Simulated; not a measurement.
# Li on GdIn (110), part 3 of 4

Aim: for GdIn, cut and relax a (110) slab, then compare the adsorption sites of Li.

DFT PBE+U, scalar-relativistic, plane waves, PAW. Earlier steps stand in the parts before.

## 6. Li put at a top (In) site

input.yaml reads:

```yaml
crystal:
  lattice:
    - [3.8114448407, 0.0, 0.0]
    - [0.0, 5.3901969859, 0.0]
    - [0.0, 0.0, 24.3901969859]
  atoms:
    - { symbol: Gd, position: [0.0, 0.5, 0.3485006704], spin: 8.09 }
    - { symbol: In, position: [0.5, 0.0, 0.3485006704] }
    - { symbol: Gd, position: [0.0, 0.0, 0.4613650905], spin: 8.11 }
    - { symbol: In, position: [0.5, 0.5, 0.4589084098] }
    - { symbol: Gd, position: [0.0, 0.5, 0.5690158957], spin: 8.1 }
    - { symbol: In, position: [0.5, 0.0, 0.5765602137] }
    - { symbol: Li, position: [0.5, 0.0, 0.6872604266], spin: 1.0 }
basis:
  ecutwfc: 420
kpoints:
  mp_grid: { grid: [7, 5, 1] }
hamiltonian:
  xc: pbe
  hubbard: { sites: [{ species: Gd, l: f, u_eff: 6.0 }] }
scf:
  occupations: { method: gaussian, width: 0.1 }
  lower_state_search: "off"
output:
  forces: true
  eigenvalues: true
  populations: true
magnetization:
  spin_polarized: true
relax:
  adjacent_minimum: "off"
  f_tol: 0.03
  max_steps: 70
  constraints: [{ sites: [0, 1] }]
efield:
  axis: 3
  dipole_correction: true
  ramp_width: 0.04
```

On the command line:

```
dft run input.yaml --threads 4 --pin off --max-ram 10240MiB --backend cpu --events-out ev --progress --plain --runs-dir out
```

The program printed:

```text
Warning: RAYON_NUM_THREADS=4 ignored (pool sized by the plan → 4); use --threads N
Gd: projections on atomic orbitals take those of the free atom [Kr 4d10] 4f7 5s2 5p6 5d1 6s2, of charge +0.00 (hamiltonian.pseudopotentials.projection_atoms); the dataset's partial waves leave at most 2.5e-4 of an orbital's norm unspanned inside its sphere
In: projections on atomic orbitals take those of the free atom [Kr] 4d10 5s2 5p1, of charge +0.00 (hamiltonian.pseudopotentials.projection_atoms); the dataset's partial waves leave at most 3.8e-6 of an orbital's norm unspanned inside its sphere
Li: projections on atomic orbitals take those of the free atom 1s2 2s1, of charge +0.00 (hamiltonian.pseudopotentials.projection_atoms); the dataset's partial waves leave at most 8.9e-11 of an orbital's norm unspanned inside its sphere
Engine: dft, x86_64-unknown-linux-gnu
Pseudopotentials: kind: paw
Pseudopotential: Gd, paw, valence charge 18, recommended cutoff 420 eV (normal), Gd.paw
Pseudopotential: In, paw, valence charge 13, recommended cutoff 420 eV (normal), In.paw
Pseudopotential: Li, paw, valence charge 3, recommended cutoff 420 eV (normal), Li.paw
Functional definition: PBE
  parameter kappa = 0.804
  parameter beta = 0.06672455060314922
  exchange = pbe_x(kappa = kappa, mu = beta*pi^2/3)
  correlation = pbe_c(beta = beta)
Crystal: 7 atoms, lattice volume = 501.083 Å³
Basis set: ecut = 420 eV, 9743 PW (Γ), exchange–correlation on 54×80×360 points (8 copies of the dense FFT grid, shifted against one another)
Bands: 73, of which v1, the nominal top of the filled ones, is band 48 counted from 1 (47 counted from 0)
Symmetry: 4 space group operations
k-points: 12 of 35
Non-local potential: Gd, projectors of the file, l = 0: 3, l = 1: 2, l = 2: 2, l = 3: 3
Non-local potential: In, projectors of the file, l = 0: 2, l = 1: 2, l = 2: 2, l = 3: 2
Non-local potential: Li, projectors of the file, l = 0: 3, l = 1: 2, l = 2: 1
PAW form: soft (Blöchl's): semilocal exchange-correlation on the pseudo side does not see the compensation charge
PAW one-centre angular grid: Gd, 590 points (default); XC on 64 Gauss nodes
PAW one-centre angular grid: In, 590 points (default); XC on 64 Gauss nodes
PAW one-centre angular grid: Li, 110 points (default); XC on 64 Gauss nodes
Initial density: superposition of atomic densities (neutral atoms: chi_scale 0, normalization atom)
Starting moments: Σ|m| = 25.3 μB on 4 of 7 sites
Initial wavefunctions: pseudopotential atomic-orbital guess
Functional: x = pbe(κ = 0.804, μ = 0.2195149727645171), c = pbe(β = 0.06672455060314922)
SCF iter   1: F=—  HF=-44988.691392 eV  |F-HF|=—  |Δ(HF+E_count)|=         —  Δρ=1.20e-1 (↑9.46e-2 ↓1.20e-1)  dr2=1.60e1  dr2_m=5.23e1  M=24.462 μB ∫|m|=24.545 μB  β_m=0.30  ethr=3.10e-3  p=-0.000 e·Å  D=-2.29e-7 V/Å  ΔV_dip=0.00 eV  dr2_dipole=5.60e-1  V_vac-E_F(+/−)=5.65/5.65 eV  ⟨swp⟩=8.5  Hψ=7403  notcnv=0
efield: sawtooth ramp at fractional position 0.9979 (placed from the atoms, in the widest stretch of the axis that holds none; the zero of the levels goes with the place), width 0.0400; the density the first Hamiltonian is built on has a dipole p = -0.000 e·Å; the dipole correction subtracts the counter field D = -2.29e-7 V/Å, which shifts the + side's vacuum level by +0.00 eV against the − side's; the planar-averaged density in the ramp window peaks in size at 4.1e-7 e/Å³
preconditioner: auto → none  [metal: Δε(μ)=0.108 eV  Ē_g=12.736 eV  σ=0.100 eV  W_gap=0.45  n_scr=72 (ndim 8)  ℏωp=14.7 eV  f_vac=0.522  D(μ)=5.62/eV (n_scr^D=24)  sad-step TF]
SCF iter   2: F=—  HF=-44991.837808 eV  |F-HF|=—  |Δ(HF+E_count)|=    3.15e0  Δρ=8.44e-2 (↑7.14e-2 ↓8.44e-2)  dr2=1.10e1  dr2_m=2.77e1  M=24.266 μB ∫|m|=24.370 μB  β_m=0.30  ethr=3.10e-3  p=-0.000 e·Å  D=-3.94e-6 V/Å  ΔV_dip=0.00 eV  dr2_dipole=7.49e-1  V_vac-E_F(+/−)=5.63/5.63 eV  ⟨swp⟩=3.1  Hψ=3679  notcnv=0  defer=159  κ⁻¹=1.0e0(r=1)
SCF iter   3: F=—  HF=-45006.670505 eV  |F-HF|=—  |Δ(HF+E_count)|=    1.48e1  Δρ=6.06e-2 (↑6.02e-2 ↓6.06e-2)  dr2=4.86e2  dr2_m=1.54e1  M=23.135 μB ∫|m|=23.296 μB  β_m=0.30  ethr=3.10e-3  p=0.765 e·Å  D=2.76e-1 V/Å  ΔV_dip=-6.73 eV  dr2_dipole=3.68e2  V_vac-E_F(+/−)=-0.72/6.01 eV  ⟨swp⟩=13.7  Hψ=11505  notcnv=0  defer=205  κ⁻¹=1.0e-3(r=2)
SCF iter   4: F=—  HF=-44996.490931 eV  |F-HF|=—  |Δ(HF+E_count)|=    1.02e1  Δρ=4.23e-2 (↑4.23e-2 ↓4.16e-2)  dr2=7.84e1  dr2_m=7.67e0  M=23.330 μB ∫|m|=23.516 μB  β_m=0.30  ethr=3.10e-3  p=-0.227 e·Å  D=-8.19e-2 V/Å  ΔV_dip=2.00 eV  dr2_dipole=3.94e1  V_vac-E_F(+/−)=4.67/2.67 eV  ⟨swp⟩=8.8  Hψ=8254  notcnv=0  defer=159  κ⁻¹=2.9e-4(r=3)
SCF iter   5: F=—  HF=-44994.950292 eV  |F-HF|=—  |Δ(HF+E_count)|=    1.54e0  Δρ=3.00e-2 (↑2.83e-2 ↓3.00e-2)  dr2=2.36e0  dr2_m=3.86e0  M=23.731 μB ∫|m|=23.815 μB  β_m=0.30  ethr=3.10e-3  p=-0.100 e·Å  D=-3.61e-2 V/Å  ΔV_dip=0.88 eV  dr2_dipole=6.73e-1  V_vac-E_F(+/−)=5.17/4.29 eV  ⟨swp⟩=6.8  Hψ=4540  notcnv=0  defer=145  κ⁻¹=7.1e-5(r=4)
SCF iter   6: F=—  HF=-44995.013516 eV  |F-HF|=—  |Δ(HF+E_count)|=   6.32e-2  Δρ=2.13e-2 (↑2.00e-2 ↓2.13e-2)  dr2=1.77e0  dr2_m=1.94e0  M=23.687 μB ∫|m|=23.774 μB  β_m=0.30  ethr=2.46e-3  p=-0.055 e·Å  D=-1.99e-2 V/Å  ΔV_dip=0.48 eV  dr2_dipole=7.61e-1  V_vac-E_F(+/−)=4.60/4.12 eV  ⟨swp⟩=3.7  Hψ=2707  notcnv=0  defer=140  κ⁻¹=4.1e-5(r=5)
SCF iter   7: F=—  HF=-44994.988408 eV  |F-HF|=—  |Δ(HF+E_count)|=   2.51e-2  Δρ=1.50e-2 (↑1.45e-2 ↓1.50e-2)  dr2=3.02e-1  dr2_m=9.98e-1  M=23.674 μB ∫|m|=23.757 μB  β_m=0.30  ethr=1.85e-3  p=-0.025 e·Å  D=-8.97e-3 V/Å  ΔV_dip=0.22 eV  dr2_dipole=1.05e-1  V_vac-E_F(+/−)=4.03/3.82 eV  ⟨swp⟩=5.0  Hψ=3364  notcnv=0  defer=147  κ⁻¹=1.9e-5(r=6)
SCF iter   8: F=—  HF=-44995.012509 eV  |F-HF|=—  |Δ(HF+E_count)|=   2.41e-2  Δρ=1.06e-2 (↑1.04e-2 ↓1.06e-2)  dr2=5.85e-2  dr2_m=5.06e-1  M=23.613 μB ∫|m|=23.702 μB  β_m=1.20  ethr=3.15e-4  p=0.031 e·Å  D=1.11e-2 V/Å  ΔV_dip=-0.27 eV  dr2_dipole=2.87e-2  V_vac-E_F(+/−)=3.43/3.71 eV  ⟨swp⟩=4.0  Hψ=2781  notcnv=0  defer=148
Mixer restart at iter 8: flushing history
spin-set hold released at iteration 8 (site moments contracting): the magnetisation degrees of freedom join the quasi-Newton model from the next iteration; the mixer history was flushed
SCF iter   9: F=—  HF=-44995.138281 eV  |F-HF|=—  |Δ(HF+E_count)|=   1.26e-1  Δρ=3.56e-3 (↑3.56e-3 ↓2.35e-3)  dr2=8.39e0  dr2_m=1.35e-2  M=23.333 μB ∫|m|=23.433 μB  β_m=1.20  ethr=6.09e-5  p=0.150 e·Å  D=5.42e-2 V/Å  ΔV_dip=-1.32 eV  dr2_dipole=5.42e0  V_vac-E_F(+/−)=2.55/3.88 eV  ⟨swp⟩=5.8  Hψ=4758  notcnv=0  defer=180  κ⁻¹=1.0e0(r=1)
SCF iter  10: F=—  HF=-44995.052615 eV  |F-HF|=—  |Δ(HF+E_count)|=   8.57e-2  Δρ=2.61e-3 (↑2.61e-3 ↓2.12e-3)  dr2=3.71e0  dr2_m=9.90e-3  M=23.497 μB ∫|m|=23.618 μB  β_m=1.20  ethr=6.09e-5  p=0.006 e·Å  D=2.27e-3 V/Å  ΔV_dip=-0.06 eV  dr2_dipole=2.19e0  V_vac-E_F(+/−)=3.27/3.33 eV  ⟨swp⟩=6.0  Hψ=4852  notcnv=0  defer=186  κ⁻¹=1.3e-2(r=2)
SCF iter  11: F=—  HF=-44995.058343 eV  |F-HF|=—  |Δ(HF+E_count)|=   5.73e-3  Δρ=1.64e-3 (↑1.64e-3 ↓1.17e-3)  dr2=8.81e-1  dr2_m=2.17e-3  M=23.587 μB ∫|m|=23.691 μB  β_m=1.20  ethr=6.09e-5  p=0.058 e·Å  D=2.10e-2 V/Å  ΔV_dip=-0.51 eV  dr2_dipole=6.02e-3  V_vac-E_F(+/−)=3.27/3.78 eV  ⟨swp⟩=5.6  Hψ=4399  notcnv=0  defer=159  κ⁻¹=5.1e-3(r=3)
SCF iter  12: F=—  HF=-44995.033312 eV  |F-HF|=—  |Δ(HF+E_count)|=   2.50e-2  Δρ=4.81e-4 (↑4.81e-4 ↓3.88e-4)  dr2=2.49e-2  dr2_m=1.75e-4  M=23.533 μB ∫|m|=23.634 μB  β_m=1.20  ethr=6.09e-5  p=0.067 e·Å  D=2.43e-2 V/Å  ΔV_dip=-0.59 eV  dr2_dipole=2.24e-2  V_vac-E_F(+/−)=2.98/3.57 eV  ⟨swp⟩=5.0  Hψ=3261  notcnv=0  defer=166  κ⁻¹=1.2e-4(r=4)
SCF iter  13: F=—  HF=-44995.051738 eV  |F-HF|=—  |Δ(HF+E_count)|=   1.84e-2  Δρ=3.40e-4 (↑3.40e-4 ↓2.99e-4)  dr2=7.22e-3  dr2_m=6.36e-5  M=23.543 μB ∫|m|=23.644 μB  β_m=1.20  ethr=2.59e-5  p=0.083 e·Å  D=2.98e-2 V/Å  ΔV_dip=-0.73 eV  dr2_dipole=3.23e-3  V_vac-E_F(+/−)=2.86/3.59 eV  ⟨swp⟩=2.0  Hψ=2126  notcnv=0  defer=151  κ⁻¹=2.0e-5(r=5)
SCF iter  14: F=—  HF=-44995.083957 eV  |F-HF|=—  |Δ(HF+E_count)|=   3.22e-2  Δρ=1.88e-4 (↑1.88e-4 ↓1.52e-4)  dr2=1.47e-2  dr2_m=3.64e-5  M=23.574 μB ∫|m|=23.675 μB  β_m=1.20  ethr=7.52e-6  p=0.103 e·Å  D=3.73e-2 V/Å  ΔV_dip=-0.91 eV  dr2_dipole=9.60e-3  V_vac-E_F(+/−)=2.63/3.54 eV  ⟨swp⟩=2.3  Hψ=3284  notcnv=0  defer=154  κ⁻¹=8.0e-6(r=6)
SCF iter  15: F=—  HF=-44995.086623 eV  |F-HF|=—  |Δ(HF+E_count)|=   2.67e-3  Δρ=7.50e-5 (↑7.50e-5 ↓7.04e-5)  dr2=4.07e-4  dr2_m=5.40e-6  M=23.581 μB ∫|m|=23.682 μB  β_m=1.20  ethr=7.52e-6  p=0.101 e·Å  D=3.66e-2 V/Å  ΔV_dip=-0.89 eV  dr2_dipole=1.55e-4  V_vac-E_F(+/−)=2.63/3.52 eV  ⟨swp⟩=1.3  Hψ=1685  notcnv=0  defer=152  κ⁻¹=2.2e-6(r=7)
SCF iter  16: F=—  HF=-44995.087579 eV  |F-HF|=—  |Δ(HF+E_count)|=   9.57e-4  Δρ=2.70e-5 (↑2.46e-5 ↓2.70e-5)  dr2=2.02e-5  dr2_m=3.84e-7  M=23.582 μB ∫|m|=23.682 μB  β_m=1.20  ethr=4.24e-7  p=0.101 e·Å  D=3.66e-2 V/Å  ΔV_dip=-0.89 eV  dr2_dipole=1.16e-6  V_vac-E_F(+/−)=2.62/3.51 eV  ⟨swp⟩=2.3  Hψ=2423  notcnv=0  defer=152  κ⁻¹=3.9e-7(r=8)
SCF iter  17: F=—  HF=-44995.087688 eV  |F-HF|=—  |Δ(HF+E_count)|=   1.08e-4  Δρ=1.21e-5 (↑1.21e-5 ↓1.17e-5)  dr2=6.55e-6  dr2_m=8.84e-8  M=23.581 μB ∫|m|=23.681 μB  β_m=1.20  ethr=2.10e-8  p=0.102 e·Å  D=3.68e-2 V/Å  ΔV_dip=-0.90 eV  dr2_dipole=1.90e-6  V_vac-E_F(+/−)=2.61/3.51 eV  ⟨swp⟩=18.6  Hψ=11954  notcnv=0  κ⁻¹=6.5e-8(r=8)
SCF iter  18: F=-44995.087693 eV  HF=-44995.087694 eV  |F-HF|=9.12e-7  |Δ(HF+E_count)|=   5.84e-6  Δρ=6.41e-6 (↑6.41e-6 ↓6.26e-6)  dr2=1.46e-6  dr2_m=1.07e-8  M=23.581 μB ∫|m|=23.681 μB  ethr=6.82e-9  p=0.102 e·Å  D=3.68e-2 V/Å  ΔV_dip=-0.90 eV  dr2_dipole=4.45e-7  V_vac-E_F(+/−)=2.61/3.51 eV  ⟨swp⟩=6.0  Hψ=6248  notcnv=0
SCF 1 converged in 18 iterations: F = -44995.087693 eV  dr2 = 1.46e-6
relax step   1: F+E_penalty+E_count = -44995.08769263 eV  Δ(F+E_penalty+E_count) = +0.000e0 eV  max|allowed force component| = 4.230e-1 eV/Å  Δτ_max = 0.0000 Å  (18 SCF iters, dr2 threshold 2.25e-5 eV, accepted)
[... 18 lines left out ...]
relax step   2: F+E_penalty+E_count = -44995.16325972 eV  Δ(F+E_penalty+E_count) = -7.557e-2 eV  max|allowed force component| = 1.107e-1 eV/Å  Δτ_max = 0.1949 Å  (11 SCF iters, dr2 threshold 1.12e-5 eV, accepted)
[... 16 lines left out ...]
relax step   3: F+E_penalty+E_count = -44995.16878788 eV  Δ(F+E_penalty+E_count) = -5.528e-3 eV  max|allowed force component| = 5.768e-2 eV/Å  Δτ_max = 0.0471 Å  (13 SCF iters, accepted)
[... 12 lines left out ...]
relax step   4: F+E_penalty+E_count = -44995.16952773 eV  Δ(F+E_penalty+E_count) = -7.399e-4 eV  max|allowed force component| = 1.598e-2 eV/Å  Δτ_max = 0.0195 Å  (9 SCF iters, accepted)
SCF converged after 9 iterations
Stability not checked: this state was not tested for a lower state beside it, because the mixer in use, unlike msr1, does not test its closes by its own steps (another_mixer; see scf.mixing.algorithm and scf.lower_state_search)
Magnetization: 23.6586 μB (59.8293 up, 36.1707 down)
Absolute magnetization: 23.7697 μB (∫|ρ↑−ρ↓|, with the PAW one-centre terms)
Spin contamination: 0.0761 ħ² per cell (⟨S²⟩ above its minimum at these occupations)
Per-site moments (μB) at R_I (Å): [(7.405986239225542, 1.3615833235731043), (0.05775362681318854, 1.3615833235731043), (7.365430703404462, 1.3405240803011762), (0.024207391344331204, 1.3616323227857552), (7.383095472689828, 1.3648932496433188), (-0.0027001087395272243, 1.0976980495977897), (0.009228739844624608, 1.0976980495977897)]
Free energy (F): -44995.169528 eV
Harris-Foulkes:  -44995.169528 eV  (|F-HF|=2.47e-8)
Internal energy: -44995.141564 eV  (E = F + TS)
E sigma→0 (E₀):  -44995.155546 eV
Entropy (-TS):   -0.027964 eV (-3.995 meV/atom)
Fermi energy:    2.343107 eV
Dipole field:    D = 0.034869 V/Å  (p = 0.096559 e·Å, saw-weighted, corrected)
Work function:   Φ+ = 2.6474 eV   Φ− = 3.4978 eV
Levels:          The Fermi level and band energies are counted from a zero that moves with the ramp; work functions are not
--- Per-component energies (eV) ---
  E_band       = -1197.050403
  E_kinetic    = 1956.872070
  E_local      = -81007.272841  (includes V_loc(G=0)·N_el)
  E_nonlocal   = 1917.881489
  E_hartree    = 39140.968023
  E_xc         = -1357.286262
  E_vxc        = -1071.047070  (∫ρ·V_xc dr)
  E_hubbard    = 0.118746  (on-site DFT+U / exact-exchange correction)
  E_vhub       = -62.834564  (the Hubbard potential's part of the band-sum identity)
  E_paw        = -31821.465896  (= ΣΔE_a)
  E_vpaw       = -1216.683963  (= ΣTr[D̂ρ^β])
  E_aug_tail   = 0.000092  (compensation charges beyond the density's cutoff)
  E_efield     = 0.001683  (sawtooth field / dipole correction)
  E_vefield    = 4.128116  (∫n·V_field dr)
  E_ewald      = 26175.041330
  E_smearing   = -0.027964  (= −TS)
  E_closure    = -0.000000  (closes the sum)
  Σ components = -44995.169528   (vs F -44995.169528, Δ=0.00e0)
--- Forces (eV/Å), atoms counted from 1 ---
  atom   1  Gd     0.00000000     0.00000000     0.21158834
  atom   2  In    -0.00000000     0.00000000    -0.21088904
  atom   3  Gd    -0.00000000     0.00000000    -0.01598011
  atom   4  In     0.00000000     0.00000000     0.00500558
  atom   5  Gd    -0.00000000     0.00000000    -0.00371292
  atom   6  In     0.00000000     0.00000000     0.01004135
  atom   7  Li     0.00000000     0.00000000     0.00431953
  max |Σ_I F_I| component: 3.73e-4 eV/Å
--- Band table (eV; the first three rows and the last of 24) ---
  k-point 0 ↑: bands = ["-45.6455", "-43.8571", "-43.8547", "-43.3833", "-21.2933", "-21.2466", "-21.1844", "-21.1749", "-21.0375", "-21.0309", "-20.7639", "-20.7490", "-20.6626", "-12.0374", "-12.0264", "-12.0133", "-11.9959", "-11.9916", "-11.9453", "-11.8923", "-11.8874", "-11.8843", "-11.8793", "-11.8503", "-11.8481", "-11.8454", "-11.8433", "-11.8031", "-6.5969", "-6.5930", "-6.5924", "-6.5907", "-6.5813", "-6.5784", "-6.5678", "-6.5639", "-6.5593", "-6.5584", "-6.5550", "-6.5464", "-6.5287", "-6.5163", "-6.1248", "-6.1179", "-6.0932", "-6.0921", "-6.0896", "-6.0892", "-6.0776", "-5.1576", "-4.0131", "-3.0598", "0.2021", "0.8083", "1.1073", "1.1536", "1.3487", "1.5733", "1.9097", "2.5474", "2.7861", "3.0381", "3.0434", "3.8423", "3.8788", "3.9428", "4.2822", "4.6076", "4.8576", "4.9442", "5.1395", "5.2776", "5.5642"]
[... 3 lines left out ...]
Occupation matrices written to <dir>
--- Relaxed structure (4 steps of the walk, 4 accepted, 0 SCFs on fresh bases) ---
  F+E_penalty+E_count = -44995.16952773 eV   max|allowed force component| = 1.598e-2 eV/Å
  atoms:
    - { symbol: Gd, position: [0.0, 0.49999999999999994, 0.3485006704] }
    - { symbol: In, position: [0.49999999999999994, 0.0, 0.3485006704] }
    - { symbol: Gd, position: [-1.7600462488230723e-18, 0.0, 0.4597135207406708] }
    - { symbol: In, position: [0.49999999999999994, 0.49999999999999994, 0.4608616645985711] }
    - { symbol: Gd, position: [8.595015727362816e-18, 0.49999999999999994, 0.5770811769764236] }
    - { symbol: In, position: [0.49999999999999994, 0.0, 0.5676390296767614] }
    - { symbol: Li, position: [0.49999999999999994, 0.0, 0.6767437729628243] }
--- Löwdin populations: 7 sites ---
  site symbol       q [e]    m [muB]
     0     Gd     17.4840     7.7985
     1     In     13.4512     0.1330
     2     Gd     17.6548     7.7271
     3     In     13.3293     0.0346
     4     Gd     17.5863     7.8239
     5     In     13.7273     0.0149
     6     Li      2.5541     0.0497
  spilling = 0.002219 (of n_electrons = 96.000000)
```

Wall time 3.3 min (4 threads of AMD EPYC 7R13 (Zen 3), shared host); peak memory 1.8 GiB.

Relaxation path:

```csv
step,energy from step 1 (eV/cell),largest force component (eV/Å)
1,0.0000,0.4230
2,-0.0756,0.1107
3,-0.0811,0.0577
4,-0.0818,0.0160
```

Step 1 is the start.

Read from this run: work function 2.65 eV (top face), 3.50 eV (bottom face); dipole along +c 0.097 e·Å per cell.

Plane-averaged electrostatic potential energy of an electron across the slab, counted from the Fermi level:

(z (Å), V (eV)): (2.71, 3.50), (2.98, 3.50), (3.52, 3.50), (3.79, 3.50), (4.34, 3.49), (4.61, 3.49), (5.15, 3.47), (5.42, 3.44), (5.96, 3.32), (6.23, 3.19), (6.78, 2.52), (7.05, 1.76), (7.59, -2.28), (7.86, -6.64), (8.40, -12.50), (8.67, -12.17), (9.21, -5.40), (9.49, -1.47), (10.03, 0.04), (10.30, -2.09), (10.84, -10.31), (11.11, -12.48), (11.65, -9.81), (11.92, -5.62), (12.47, 0.27), (12.74, 0.21), (13.28, -5.80), (13.55, -9.80), (14.09, -12.26), (14.36, -10.04), (14.91, -2.18), (15.18, 0.31), (15.72, 1.53), (15.99, 0.91), (16.53, -0.53), (16.80, -0.11), (17.34, 1.44), (17.62, 1.81), (18.16, 2.28), (18.43, 2.40), (18.97, 2.55), (19.24, 2.58), (19.78, 2.62), (20.05, 2.63), (20.60, 2.64), (20.87, 2.64), (21.41, 2.65), (21.68, 2.65), (22.22, 2.65), (22.49, 2.65)

Per atom:

| atom | moment in the atom's sphere (μB) | Löwdin electrons |
| --- | --- | --- |
| Gd1 | 7.41 | 17.48 |
| In2 | 0.06 | 13.45 |
| Gd3 | 7.37 | 17.66 |
| In4 | 0.02 | 13.33 |
| Gd5 | 7.38 | 17.59 |
| In6 | 0.00 | 13.73 |
| Li7 | 0.01 | 2.55 |

The Löwdin counts miss 0.21 of the 96 electrons, which the atomic orbitals do not span, so they are no charges.

(Part 3 of 4 ends here.)
